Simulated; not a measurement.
# SiSbPH4S: geometry optimisation

Method: RKS PBE-D4/def2-SVPD; program: unnamed code.

## Step 1: Where the work starts

SMILES `S[SiH]1[PH][SbH]1`, 8 atoms, charge 0, spin multiplicity 1.

Atoms are counted from 1 here; the program's logs count them from 0.

Bond lengths: S1–Si2 2.159 Å, S1–H5 1.365 Å, Si2–P3 2.259 Å, Si2–Sb4 2.571 Å, Si2–H6 1.501 Å, P3–Sb4 2.651 Å, P3–H7 1.446 Å, Sb4–H8 1.735 Å. Angles: Si2–S1–H5 95.5°, S1–Si2–P3 111.4°, S1–Si2–Sb4 121.6°, S1–Si2–H6 114.1°, P3–Si2–Sb4 66.2°, P3–Si2–H6 117.3°, Sb4–Si2–H6 117.3°, Si2–P3–Sb4 62.6°, Si2–P3–H7 90.3°, Sb4–P3–H7 91.4°, Si2–Sb4–P3 51.2°, Si2–Sb4–H8 88.2°, P3–Sb4–H8 88.0°.

Geometry (Å):

```xyz
8

S    -0.9301    1.6682   -1.2349
Si    0.0349    0.5399    0.3332
P     1.7607   -0.6763   -0.4708
Sb   -0.2911   -2.0002    0.5606
H    -2.1567    1.7011   -0.6373
H     0.2713    1.3200    1.5931
H     2.4147   -0.6162    0.8176
H    -1.0115   -1.9935   -1.0175
```

## Step 2: Relaxation

input.yaml reads:

```yaml
crystal:
  periodic: [false, false, false]
  atoms:
    - { symbol: S, position_ang: [-0.930092, 1.668202, -1.234909] }
    - { symbol: Si, position_ang: [0.034903, 0.539924, 0.333238] }
    - { symbol: P, position_ang: [1.760686, -0.676275, -0.470844] }
    - { symbol: Sb, position_ang: [-0.291067, -2.000164, 0.560633] }
    - { symbol: H, position_ang: [-2.156731, 1.701074, -0.637262] }
    - { symbol: H, position_ang: [0.271286, 1.319958, 1.59313] }
    - { symbol: H, position_ang: [2.414732, -0.616191, 0.817622] }
    - { symbol: H, position_ang: [-1.011517, -1.993529, -1.017508] }
basis:
  gaussian: { orbitals: def2-SVPD }
hamiltonian:
  xc: pbe
  dispersion: d4
output:
  forces: true
relax:
  f_tol: 0.003
  max_steps: 120
```

Started as:

```bash
$ dft run input.yaml --threads 1 --pin off --max-ram 2560MiB --backend cpu --events-out ev --progress --plain --runs-dir out
```

**Question.** How long does this run take on 1 thread of Arm Neoverse V1, shared host, and how much memory does it need?

About 47 s, with a peak of 0.19 GiB.
